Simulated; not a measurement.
Predict the output of the script below (Python API).

`run_bde.py`:
```python
"""Cost of removing each kind of hydrogen from FH2NbO2S, fragments frozen."""

import dft as az


def energy(molecule, charge=0, unpaired=0):
    calc = molecule.calculation().basis(gaussian="def2-SVP").functional("b3lyp")
    if charge:
        calc = calc.charge(charge)
    if unpaired:
        calc = calc.spin("collinear", total=unpaired)
    report = calc.run(threads=1, backend="cpu").report
    if report["published_state_doubts"]:
        print("  doubts:", report["published_state_doubts"])
    return report["free_energy_ev"]

def without(molecule, index):
    rest = az.Crystal.molecule()
    for i, site in enumerate(molecule.cartesian_sites):
        if i != index:
            rest = rest.atom(site.symbol, site.position_ang)
    return rest


def main() -> None:
    geometry_ang = [
        ("O", (-1.3916, 0.7678, 1.0353)),
        ("Nb", (0.0113, 0.0302, -0.1577)),
        ("O", (1.354, -0.9151, 0.9845)),
        ("F", (-0.7136, -1.2499, -1.432)),
        ("S", (0.9302, 1.5336, -1.2191)),
        ("H", (-2.1308, 1.1454, 0.3872)),
        ("H", (2.0018, -1.3801, 0.356)),
    ]
    fh2nbo2s = az.Crystal.molecule()
    for symbol, xyz in geometry_ang:
        fh2nbo2s = fh2nbo2s.atom(symbol, xyz)

    whole = energy(fh2nbo2s, 0)
    hydrogen = energy(az.Crystal.molecule().atom("H", (0, 0, 0)), 0, 1)
    print(f"E(molecule) = {whole:.5f} eV, E(H) = {hydrogen:.5f} eV")
    for index in [6]:
        radical = energy(without(fh2nbo2s, index), 0, 1)
        print(f"H{index}: homolysis {(radical + hydrogen - whole):.3f} eV")
        anion = energy(without(fh2nbo2s, index), -1)
        print(f"H{index}: loss of a proton {(anion - whole):.3f} eV")


if __name__ == "__main__":
    main()
```

```console
$ python run_bde.py
E(molecule) = -19226.92632 eV, E(H) = -13.63995 eV
H6: homolysis 4.862 eV
H6: loss of a proton 14.864 eV
```

Notes:
- Total energies depend on the basis set; only differences at equal settings carry meaning.
- The geometry is a force-field or estimated start, not a minimum of this method, and the basis set is short of its limit. All parts are taken at fixed geometry, without zero-point energy.
- def2 sets replace the cores of elements past krypton by effective core potentials.
- b3lyp holds the VWN-RPA fit, as in Gaussian; the form of ORCA and Turbomole is b3lyp5.
- The spin-orbit lowering of heavy atoms is left out.
- Anions want diffuse functions, which this basis lacks.
- Run time: 24 s on 1 thread of Arm Neoverse V1, on a shared host, peak memory 0.34 GiB.
